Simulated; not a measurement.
# AcCl2 (CdI2 type): the equilibrium volume

Aim: the volume at which the pressure of AcCl2 (CdI2 type) vanishes. This structure was made by substitution into a known type, so it needn't be the compound's stable form.

Method: DFT PBE, scalar-relativistic, plane waves, PAW.

## (1) Starting point

Symmetry: P-3m1, No. 164, trigonal system. The conventional cell has a = 4.347 Å, b = 4.347 Å, c = 7.013 Å, α = 90.00°, β = 90.00°, γ = 120.00°. Ac (site symmetry -3m) has 6 Cl at 3.07 Å as nearest neighbours. Cl (site symmetry 3m) has 3 Ac at 3.07 Å as nearest neighbours.

Coordinates:

```
CELL_PARAMETERS angstrom
4.34735 0.00000 0.00000
-2.17368 3.76492 0.00000
0.00000 0.00000 7.01318
ATOMIC_POSITIONS crystal
Ac 0.00000 0.00000 0.00000
Cl 0.33333 0.66667 0.25200
Cl 0.66667 0.33333 0.74800
```

## (2) The first run (PBE, 6×6×4 mesh)

input.yaml

```yaml
crystal:
  lattice:
    - [4.3473508726, 0.0, 0.0]
    - [-2.1736754364, 3.7649162949, 0.0]
    - [0.0, 0.0, 7.0131792379]
  atoms:
    - { symbol: Ac, position: [0.0, 0.0, 0.0] }
    - { symbol: Cl, position: [0.3333333333, 0.6666666667, 0.252] }
    - { symbol: Cl, position: [0.6666666667, 0.3333333333, 0.748] }
basis:
  ecutwfc: 600
  ecutrho_ratio: 5
kpoints:
  mp_grid: { grid: [6, 6, 4] }
hamiltonian:
  xc: pbe
scf:
  occupations: { method: gaussian, width: 0.05 }
output:
  forces: true
  stress: true
  eigenvalues: true
```

Standard output, shortened:

```text
Warning: RAYON_NUM_THREADS=2 ignored (pool sized by the plan → 2); use --threads N
[...]
Pseudopotentials: kind: paw
Pseudopotential: Ac, paw, valence charge 21, recommended cutoff 590 eV (normal), Ac.paw
Pseudopotential: Cl, paw, valence charge 7, recommended cutoff 420 eV (normal), Cl.paw
Functional definition: PBE
[...]
Crystal: 3 atoms, lattice volume = 114.788 Å³
Basis set: ecut = 600 eV, 3827 PW (Γ), exchange–correlation on 80×80×128 points (8 copies of the dense FFT grid, shifted against one another)
Bands: 22, of which v1, the nominal top of the filled ones, is band 18 counted from 1 (17 counted from 0)
Symmetry: 12 space group operations
Space group: P-3m1 (ITA 164), of the structure as read, at distance tolerance 4.9e-5 Å
k-points: 24 of 144
[...]
SCF iter   1: F=—  HF=-18204.754426 eV  |F-HF|=—  |Δ(HF+E_count)|=         —  Δρ=8.02e-2  dr2=2.56e1  ethr=3.10e-3  ⟨swp⟩=13.1  Hψ=4060  notcnv=0
[...]
SCF iter  11: F=-18199.379648 eV  HF=-18199.379648 eV  |F-HF|=1.61e-8  |Δ(HF+E_count)|=   3.93e-7  Δρ=2.70e-6  dr2=7.92e-9  ethr=2.86e-10  ⟨swp⟩=13.3  Hψ=3842  notcnv=0
[...]
SCF converged after 11 iterations
Free energy (F): -18199.379648 eV
[...]
E sigma→0 (E₀):  -18199.376123 eV
Entropy (-TS):   -0.007050 eV (-2.350 meV/atom)
Fermi energy:    7.183465 eV
[...]
--- Forces (eV/Å), atoms counted from 1 ---
  atom   1  Ac     0.00000000     0.00000000     0.00000000
  atom   2  Cl    -0.00000000    -0.00000000    -0.24478292
  atom   3  Cl     0.00000000     0.00000000     0.24478292
[...]
--- Stress (GPa, compression-positive) ---
       -2.904090      -0.000000       0.000000
        0.000000      -2.904090      -0.000000
        0.000000      -0.000000      -1.219063
  P = ⅓ Tr σ = -2.3424 GPa (-23.424 kbar)
--- Band table (eV; the first three rows and the last of 24) ---
  k-point 0: bands = ["-68.8952", "-68.8937", "-68.8937", "-68.8736", "-68.8736", "-29.6304", "-10.7485", "-10.0835", "-9.1509", "-9.1509", "-8.4175", "0.7852", "1.4787", "1.4787", "2.0843", "2.0843", "2.1233", "7.0228", "8.1145", "8.2449", "8.2449", "9.1300"]
[...]
```

It took 3.2 s on 2 threads of an x86-64 CPU, shared host; peak memory 0.68 GiB.

Result: volume 38.263 Å³/atom, pressure -2.34 GPa, a metal on this mesh.

## (3) Shape and atoms relaxed at this volume (PBE, 6×6×4 mesh)

Changes to input.yaml since step 2:

```diff
@@ -2,4 +2,4 @@
   lattice:
-    - [4.3473508726, 0.0, 0.0]
-    - [-2.1736754364, 3.7649162949, 0.0]
+    - [4.3473508726, 1.0e-10, 0.0]
+    - [-2.1736754364, 3.7649162948, 0.0]
     - [0.0, 0.0, 7.0131792379]
@@ -22 +22,5 @@
   eigenvalues: true
+relax:
+  f_tol: 0.04
+  max_steps: 40
+  cell: { stress_tol: 0.4, fix: [volume] }
```

Standard output:

```text
Warning: RAYON_NUM_THREADS=2 ignored (pool sized by the plan → 2); use --threads N
Engine: dft, x86_64-unknown-linux-gnu
[... 4 set-up lines as earlier in the session ...]
  parameter kappa = 0.804
  parameter beta = 0.06672455060314922
  exchange = pbe_x(kappa = kappa, mu = beta*pi^2/3)
  correlation = pbe_c(beta = beta)
Crystal: 3 atoms, lattice volume = 114.788 Å³
Basis set: ecut = 600 eV, 3827 PW (Γ), exchange–correlation on 80×80×128 points (8 copies of the dense FFT grid, shifted against one another)
Bands: 22, of which v1, the nominal top of the filled ones, is band 18 counted from 1 (17 counted from 0)
[... 2 set-up lines as earlier in the session ...]
k-points: 24 of 144
Non-local potential: Ac, projectors of the file, l = 0: 3, l = 1: 3, l = 2: 3, l = 3: 3
Non-local potential: Cl, projectors of the file, l = 0: 2, l = 1: 2, l = 2: 2
PAW form: soft (Blöchl's): semilocal exchange-correlation on the pseudo side does not see the compensation charge
PAW one-centre angular grid: Ac, 590 points (default); XC on 64 Gauss nodes
PAW one-centre angular grid: Cl, 110 points (default); XC on 64 Gauss nodes
Initial density: superposition of atomic densities (chi_scale 0.1, normalization cell, long waves kept (reshape's long-wave potential 0.15 eV rms))
Initial wavefunctions: pseudopotential atomic-orbital guess
Functional: x = pbe(κ = 0.804, μ = 0.2195149727645171), c = pbe(β = 0.06672455060314922)
SCF iter   1: F=—  HF=-18204.754432 eV  |F-HF|=—  |Δ(HF+E_count)|=         —  Δρ=8.02e-2  dr2=2.56e1  ethr=3.10e-3  ⟨swp⟩=13.1  Hψ=4060  notcnv=0
preconditioner: auto → LDOS  [metal: Δε(μ)=0.022 eV  Ē_g=6.437 eV  σ=0.050 eV  W_gap=0.25  n_scr=22 (ndim 8)  ℏωp=14.3 eV  f_vac=0.155  D(μ)=9.95/eV (n_scr^D=134)  β→1.0]
SCF iter   2: F=—  HF=-18200.341046 eV  |F-HF|=—  |Δ(HF+E_count)|=    4.41e0  Δρ=5.11e-2  dr2=4.61e0  ethr=3.10e-3  ⟨swp⟩=4.2  Hψ=1470  notcnv=0  defer=6
SCF iter   3: F=—  HF=-18199.884874 eV  |F-HF|=—  |Δ(HF+E_count)|=   4.56e-1  Δρ=3.61e-2  dr2=3.75e0  ethr=3.10e-3  ⟨swp⟩=5.3  Hψ=1482  notcnv=0  defer=12
SCF iter   4: F=—  HF=-18199.375378 eV  |F-HF|=—  |Δ(HF+E_count)|=   5.09e-1  Δρ=2.33e-2  dr2=1.31e0  ethr=3.10e-3  ⟨swp⟩=4.2  Hψ=995  notcnv=0  defer=11
SCF iter   5: F=—  HF=-18199.338156 eV  |F-HF|=—  |Δ(HF+E_count)|=   3.72e-2  Δρ=7.51e-3  dr2=6.66e-2  ethr=3.10e-3  ⟨swp⟩=6.0  Hψ=1454  notcnv=0  defer=10
SCF iter   6: F=—  HF=-18199.379603 eV  |F-HF|=—  |Δ(HF+E_count)|=   4.14e-2  Δρ=2.06e-3  dr2=1.02e-2  ethr=1.90e-4  ⟨swp⟩=5.0  Hψ=1361  notcnv=0  defer=11
SCF iter   7: F=—  HF=-18199.379618 eV  |F-HF|=—  |Δ(HF+E_count)|=   1.45e-5  Δρ=7.24e-4  dr2=1.68e-3  ethr=2.93e-5  ⟨swp⟩=2.6  Hψ=841  notcnv=0  defer=8
SCF iter   8: F=—  HF=-18199.379569 eV  |F-HF|=—  |Δ(HF+E_count)|=   4.92e-5  Δρ=3.31e-4  dr2=2.14e-4  ethr=4.80e-6  ⟨swp⟩=2.0  Hψ=692  notcnv=0  defer=8
SCF iter   9: F=—  HF=-18199.379589 eV  |F-HF|=—  |Δ(HF+E_count)|=   1.99e-5  Δρ=8.69e-5  dr2=1.42e-5  ethr=6.12e-7  ⟨swp⟩=2.3  Hψ=841  notcnv=0  defer=8
SCF iter  10: F=—  HF=-18199.379647 eV  |F-HF|=—  |Δ(HF+E_count)|=   5.89e-5  Δρ=1.60e-5  dr2=2.58e-7  ethr=4.06e-8  ⟨swp⟩=2.2  Hψ=820  notcnv=0  defer=8
SCF iter  11: F=-18199.379648 eV  HF=-18199.379648 eV  |F-HF|=1.61e-8  |Δ(HF+E_count)|=   3.94e-7  Δρ=2.70e-6  dr2=7.94e-9  ethr=2.86e-10  ⟨swp⟩=13.4  Hψ=3844  notcnv=0
SCF 1 converged in 11 iterations: F = -18199.379648 eV  dr2 = 7.94e-9
relax step   1: F+E_penalty+E_count = -18199.37964782 eV  Δ(F+E_penalty+E_count) = +0.000e0 eV  max|allowed force component| = 2.448e-1 eV/Å  Δτ_max = 0.0000 Å  P = -2.342 GPa  Ω = 114.788 Å³  fix = [volume]  reactions: volume -2.342 GPa  (11 SCF iters, dr2 threshold 1.00e-7 eV, accepted)
[... 14 lines left out ...]
relax step   2: F+E_penalty+E_count = -18199.43520527 eV  Δ(F+E_penalty+E_count) = -5.556e-2 eV  max|allowed force component| = 8.548e-2 eV/Å  Δτ_max = 0.0961 Å  P = -0.678 GPa  Ω = 114.788 Å³  energy of the carried Pulay correction = +3.283e-18 eV  fix = [volume]  reactions: volume -0.678 GPa  (8 SCF iters, dr2 threshold 3.00e-7 eV, accepted)
[... 12 lines left out ...]
relax step   3: F+E_penalty+E_count = -18199.46787852 eV  Δ(F+E_penalty+E_count) = -3.267e-2 eV  max|allowed force component| = 8.007e-2 eV/Å  Δτ_max = 0.0227 Å  P = -0.094 GPa  Ω = 114.788 Å³  energy of the carried Pulay correction = -6.155e-19 eV  fix = [volume]  reactions: volume -0.094 GPa  (8 SCF iters, dr2 threshold 3.00e-7 eV, accepted)
[... 10 lines left out ...]
relax step   4: F+E_penalty+E_count = -18199.47337332 eV  Δ(F+E_penalty+E_count) = -5.495e-3 eV  max|allowed force component| = 2.690e-2 eV/Å  Δτ_max = 0.0060 Å  P = -0.148 GPa  Ω = 114.788 Å³  energy of the carried Pulay correction = -6.155e-19 eV  fix = [volume]  reactions: volume -0.148 GPa  (6 SCF iters, dr2 threshold 3.00e-7 eV, accepted)
[... 13 lines left out ...]
relax step   5: F+E_penalty+E_count = -18199.47343282 eV  Δ(F+E_penalty+E_count) = -5.950e-5 eV  max|allowed force component| = 2.685e-2 eV/Å  Δτ_max = 0.0000 Å  P = -0.147 GPa  Ω = 114.788 Å³  fix = [volume]  reactions: volume -0.147 GPa  stress off target by 5.99e-2 GPa on what of the cell is left free  SCF on the basis re-selected at this cell (its energy is not comparable with the rows above)  (8 SCF iters)
basis re-selected at this cell: Δ(F+E_penalty+E_count) = -5.950e-5 eV, ΔP = +0.001 GPa vs the last step (what re-selecting the basis moved, of the pressure what is left beyond the Pulay correction that the steps carried, after the strain that the cell walked since its last selection, with what the two solves' SCF thresholds leave and, on support functions, any second-order correction that the steps lacked; it is no measure of the basis error at this ecutwfc). The dense FFT grid was sized anew with the basis: this SCF ran on 40×40×72 points, the steps before it on 40×40×64, so part of this shift can come from that change (see relax.cell in the input reference). This SCF's stress stands 5.99e-2 GPa from its target on what of the cell is left free (relax.cell.stress_tol is 4.00e-1 GPa) and its largest allowed force component is 2.68e-2 eV/Å (relax.f_tol is 4.00e-2 eV/Å): within both
SCF converged after 8 iterations
Free energy (F): -18199.473433 eV
Harris-Foulkes:  -18199.473433 eV  (|F-HF|=1.86e-10)
Internal energy: -18199.465614 eV  (E = F + TS)
E sigma→0 (E₀):  -18199.469523 eV
Entropy (-TS):   -0.007819 eV (-2.606 meV/atom)
Fermi energy:    6.748108 eV
--- Per-component energies (eV) ---
  E_band       = -819.937460
  E_kinetic    = 719.266492
  E_local      = -5654.654091  (includes V_loc(G=0)·N_el)
  E_nonlocal   = 687.474863
  E_hartree    = 2162.866571
  E_xc         = -832.483760
  E_vxc        = -466.991915  (∫ρ·V_xc dr)
  E_paw        = -12969.649579  (= ΣΔE_a)
  E_vpaw       = -430.764966  (= ΣTr[D̂ρ^β])
  E_aug_tail   = 0.000657  (compensation charges beyond the density's cutoff)
  E_ewald      = -2312.286767
  E_smearing   = -0.007819  (= −TS)
  E_closure    = -0.000000  (closes the sum)
  Σ components = -18199.473433   (vs F -18199.473433, Δ=0.00e0)
--- Forces (eV/Å), atoms counted from 1 ---
  atom   1  Ac     0.00000000     0.00000000     0.00000000
  atom   2  Cl    -0.00000000    -0.00000000    -0.02684533
  atom   3  Cl     0.00000000     0.00000000     0.02684533
  max |Σ_I F_I| component: 7.89e-31 eV/Å
--- Stress (GPa, compression-positive) ---
       -0.117303       0.000000      -0.000000
        0.000000      -0.117303       0.000000
        0.000000       0.000000      -0.207126
  P = ⅓ Tr σ = -0.1472 GPa (-1.472 kbar)
--- Band table (eV; the first three rows and the last of 24) ---
  k-point 0: bands = ["-68.7632", "-68.7632", "-68.7610", "-68.7466", "-68.7466", "-29.5698", "-11.1428", "-10.3296", "-9.0228", "-9.0228", "-8.2487", "0.5125", "1.4142", "1.4142", "1.7418", "1.9571", "1.9571", "6.7411", "8.0267", "8.1498", "8.1498", "8.9316"]
  k-point 1: bands = ["-68.7632", "-68.7632", "-68.7610", "-68.7466", "-68.7466", "-29.5698", "-11.1469", "-10.3223", "-9.0228", "-9.0228", "-8.2529", "0.5802", "1.4179", "1.4179", "1.6311", "1.9520", "1.9520", "6.9084", "8.0909", "8.1467", "8.1467", "8.9419"]
  k-point 2: bands = ["-68.7632", "-68.7632", "-68.7610", "-68.7466", "-68.7466", "-29.5698", "-11.1509", "-10.3151", "-9.0228", "-9.0228", "-8.2572", "0.6632", "1.4218", "1.4218", "1.5070", "1.9468", "1.9468", "7.0779", "8.1436", "8.1436", "8.2155", "8.9504"]
  k-point 23: bands = ["-68.7632", "-68.7632", "-68.7609", "-68.7465", "-68.7465", "-29.5183", "-10.8098", "-10.8098", "-9.3469", "-8.8881", "-8.8881", "1.0117", "1.0471", "1.0471", "1.6428", "1.6428", "1.8475", "7.7374", "7.7374", "8.7048", "10.4990", "10.7098"]
--- Relaxed structure (4 steps of the walk, 4 accepted, 1 SCFs on fresh bases) ---
  F+E_penalty+E_count = -18199.47343282 eV   max|allowed force component| = 2.685e-2 eV/Å   (the final SCF, on the basis selected at the relaxed cell)
  cell:  # Å, volume = 114.7876 Å³
    - [4.124789584995588, 1.0221953123773163e-10, 4.344413959595236e-18]
    - [-2.0623947925863186, 3.572172565820541, -8.688827919563448e-18]
    - [7.008441387963154e-18, -1.2138976565820768e-17, 7.790417393853091]
  atoms:
    - { symbol: Ac, position: [5.047981872154159e-34, -1.3854385750386832e-34, -1.6490129199437998e-19] }
    - { symbol: Cl, position: [0.33333333333333337, 0.6666666666666666, 0.23590698659465534] }
    - { symbol: Cl, position: [0.6666666666666667, 0.3333333333333333, 0.7640930134053446] }
```

Wall time 15 s (2 threads of an x86-64 CPU, shared host); peak memory 0.73 GiB.

How the relaxation went:

```tsv
step	energy from step 1 (meV/atom)	largest force component (eV/Å)	pressure (GPa)	volume (Å³/atom)
1	0.0	0.245	-2.34	38.263
2	-18.5	0.085	-0.68	38.263
3	-29.4	0.080	-0.09	38.263
4	-31.2	0.027	-0.15	38.263
5	-31.3	0.027	-0.15	38.263
```

Step 1 is the start. Step 5 repeats the geometry before it on a plane-wave basis chosen anew for the final cell, which leaves the energy as it was. The run keeps the 12 symmetry operations that it found, so it can't reach a distortion that breaks them.

Result: volume 38.263 Å³/atom, pressure -0.15 GPa, a metal on this mesh.

## (4) Next volume: 38.225 Å³/atom, shape and atoms relaxed (PBE, 6×6×4 mesh)

input.yaml

```yaml
crystal:
  lattice:
    - [4.1234394767, 1.0e-10, 0.0]
    - [-2.0617197384, 3.5710033377, 0.0]
    - [0.0, 0.0, 7.7878674681]
  atoms:
    - { symbol: Ac, position: [0.0, 0.0, 0.0] }
    - { symbol: Cl, position: [0.3333333333, 0.6666666667, 0.2359069866] }
    - { symbol: Cl, position: [0.6666666667, 0.3333333333, 0.7640930134] }
basis:
  ecutwfc: 600
  ecutrho_ratio: 5
kpoints:
  mp_grid: { grid: [6, 6, 4] }
hamiltonian:
  xc: pbe
scf:
  occupations: { method: gaussian, width: 0.05 }
output:
  forces: true
  stress: true
  eigenvalues: true
relax:
  f_tol: 0.01
  max_steps: 40
  cell: { stress_tol: 0.1, fix: [volume] }
```

Standard output, shortened:

```text
Warning: RAYON_NUM_THREADS=2 ignored (pool sized by the plan → 2); use --threads N
[...]
[... 4 set-up lines as earlier in the session ...]
[...]
Crystal: 3 atoms, lattice volume = 114.675 Å³
Basis set: ecut = 600 eV, 3829 PW (Γ), exchange–correlation on 80×80×144 points (8 copies of the dense FFT grid, shifted against one another)
Bands: 22, of which v1, the nominal top of the filled ones, is band 18 counted from 1 (17 counted from 0)
[... 2 set-up lines as earlier in the session ...]
k-points: 24 of 144
[...]
SCF iter   1: F=—  HF=-18206.250624 eV  |F-HF|=—  |Δ(HF+E_count)|=         —  Δρ=8.96e-2  dr2=3.58e1  ethr=3.10e-3  ⟨swp⟩=14.6  Hψ=4232  notcnv=0
[...]
--- Band table (eV; the first three rows and the last of 24) ---
  k-point 0: bands = ["-68.7316", "-68.7316", "-68.7295", "-68.7149", "-68.7149", "-29.5414", "-11.1426", "-10.3309", "-8.9993", "-8.9993", "-8.2217", "0.5136", "1.4029", "1.4029", "1.7428", "1.9555", "1.9555", "6.7870", "8.0417", "8.1694", "8.1694", "8.9522"]
[...]
--- Relaxed structure (2 steps of the walk, 2 accepted, 1 SCFs on fresh bases) ---
  F+E_penalty+E_count = -18199.47363545 eV   max|allowed force component| = 8.090e-3 eV/Å   (the final SCF, on the basis selected at the relaxed cell)
  cell:  # Å, volume = 114.6749 Å³
    - [4.125496688227529, 7.890688923567787e-11, 1.0194684820326078e-20]
    - [-2.0627483441821, 3.572784935194157, -3.8047081714014735e-20]
    - [1.9254521550392727e-20, -7.185885269034207e-20, 7.780102441219849]
  atoms:
    - { symbol: Ac, position: [-2.678122856984182e-34, -1.9213438851134912e-34, 6.697674668212248e-36] }
    - { symbol: Cl, position: [0.33333333333333337, 0.6666666666666665, 0.235168855007027] }
    - { symbol: Cl, position: [0.6666666666666667, 0.33333333333333326, 0.7648311449929729] }
```

Wall time 9.6 s (2 threads of an x86-64 CPU, shared host); peak memory 0.72 GiB.

Relaxation path:

```tsv
step	energy from step 1 (meV/atom)	largest force component (eV/Å)	pressure (GPa)	volume (Å³/atom)
1	0.0	0.021	-0.11	38.225
2	0.0	0.008	-0.02	38.225
3	0.0	0.008	-0.02	38.225
```

Step 1 is the start. Step 3 repeats the geometry before it on a plane-wave basis chosen anew for the final cell, which leaves the energy as it was.

Result: volume 38.225 Å³/atom, pressure -0.02 GPa, no gap.

## (5) The same volume on the fine mesh

input.yaml

```yaml
crystal:
  lattice:
    - [4.1254966882, 1.0e-10, 0.0]
    - [-2.0627483442, 3.5727849352, 0.0]
    - [0.0, 0.0, 7.7801024412]
  atoms:
    - { symbol: Ac, position: [0.0, 0.0, 0.0] }
    - { symbol: Cl, position: [0.3333333333, 0.6666666667, 0.235168855] }
    - { symbol: Cl, position: [0.6666666667, 0.3333333333, 0.764831145] }
basis:
  ecutwfc: 600
  ecutrho_ratio: 5
kpoints:
  mp_grid: { grid: [10, 10, 6] }
hamiltonian:
  xc: pbe
scf:
  occupations: { method: gaussian, width: 0.05 }
output:
  forces: true
  stress: true
  eigenvalues: true
relax:
  f_tol: 0.01
  max_steps: 40
  cell: { stress_tol: 0.1, fix: [volume] }
```

Standard output, shortened:

```text
Warning: RAYON_NUM_THREADS=2 ignored (pool sized by the plan → 2); use --threads N
[...]
[... 4 set-up lines as earlier in the session ...]
[...]
Crystal: 3 atoms, lattice volume = 114.675 Å³
Basis set: ecut = 600 eV, 3865 PW (Γ), exchange–correlation on 80×80×144 points (8 copies of the dense FFT grid, shifted against one another)
Bands: 22, of which v1, the nominal top of the filled ones, is band 18 counted from 1 (17 counted from 0)
[... 2 set-up lines as earlier in the session ...]
k-points: 72 of 600
[...]
SCF iter   1: F=—  HF=-18206.208746 eV  |F-HF|=—  |Δ(HF+E_count)|=         —  Δρ=8.88e-2  dr2=3.50e1  ethr=3.10e-3  ⟨swp⟩=14.4  Hψ=12829  notcnv=0
[...]
--- Band table (eV; the first three rows and the last of 72) ---
  k-point 0: bands = ["-68.7566", "-68.7566", "-68.7537", "-68.7400", "-68.7400", "-29.5628", "-11.1357", "-10.3208", "-9.0151", "-9.0151", "-8.2392", "0.5207", "1.4223", "1.4223", "1.7522", "1.9660", "1.9660", "6.7505", "8.0362", "8.1575", "8.1575", "8.9397"]
[...]
--- Relaxed structure (2 steps of the walk, 2 accepted, 1 SCFs on fresh bases) ---
  F+E_penalty+E_count = -18199.47658387 eV   max|allowed force component| = 5.626e-3 eV/Å   (the final SCF, on the basis selected at the relaxed cell)
  cell:  # Å, volume = 114.6749 Å³
    - [4.124043653801091, 1.0769710526516349e-10, 2.689601196108251e-20]
    - [-2.0620218269938135, 3.571526570453892, -5.379202392460912e-20]
    - [5.072206915685317e-20, -8.785320084471597e-20, 7.785585772182856]
  atoms:
    - { symbol: Ac, position: [1.1364079189386686e-34, -2.2460652570629e-36, -7.24454326306137e-71] }
    - { symbol: Cl, position: [0.33333333333333326, 0.6666666666666665, 0.23601712293990984] }
    - { symbol: Cl, position: [0.6666666666666666, 0.3333333333333333, 0.7639828770600902] }
```

Wall time 20 s (2 threads of an x86-64 CPU, shared host); peak memory 0.84 GiB.

The steps of the relaxation:

```tsv
step	energy from step 1 (meV/atom)	largest force component (eV/Å)	pressure (GPa)	volume (Å³/atom)
1	0.0	0.023	-0.01	38.225
2	0.0	0.006	-0.11	38.225
3	0.0	0.006	-0.11	38.225
```

Step 1 is the start. Step 3 repeats the geometry before it on a plane-wave basis chosen anew for the final cell, which leaves the energy as it was. The run keeps the 12 symmetry operations that it found, so it can't reach a distortion that breaks them.

Result: volume 38.225 Å³/atom, pressure -0.11 GPa, metallic.

## (6) The volume search in one table

```tsv
step	level	mesh	relaxed	volume (Å³/atom)	pressure (GPa)
2	PBE	6×6×4	nothing	38.263	-2.34
3	PBE	6×6×4	shape, atoms	38.263	-0.15
4	PBE	6×6×4	shape, atoms	38.225	-0.02
5	PBE	10×10×6	shape, atoms	38.225	-0.11
```

## (7) Summary of results

| quantity | value |
| --- | --- |
| volume | 38.225 Å³/atom |
| pressure | -0.11 GPa |
| conventional cell | a = 4.124 Å, b = 4.124 Å, c = 7.786 Å, α = 90.00°, β = 90.00°, γ = 120.00° |
| gap on the mesh | none (metal) |

What this shows: The volume stayed near 38.22 Å³/atom, where the pressure is zero within 0.11 GPa. Relaxing shape and atoms at fixed volume gained 31 meV/atom in step 3, a large rearrangement. For elements this heavy, spin–orbit coupling would shift levels and gaps; it isn't included here. Spin polarisation wasn't allowed in this run. No dispersion term is included, so distances between weakly bound layers or units are the least certain numbers.
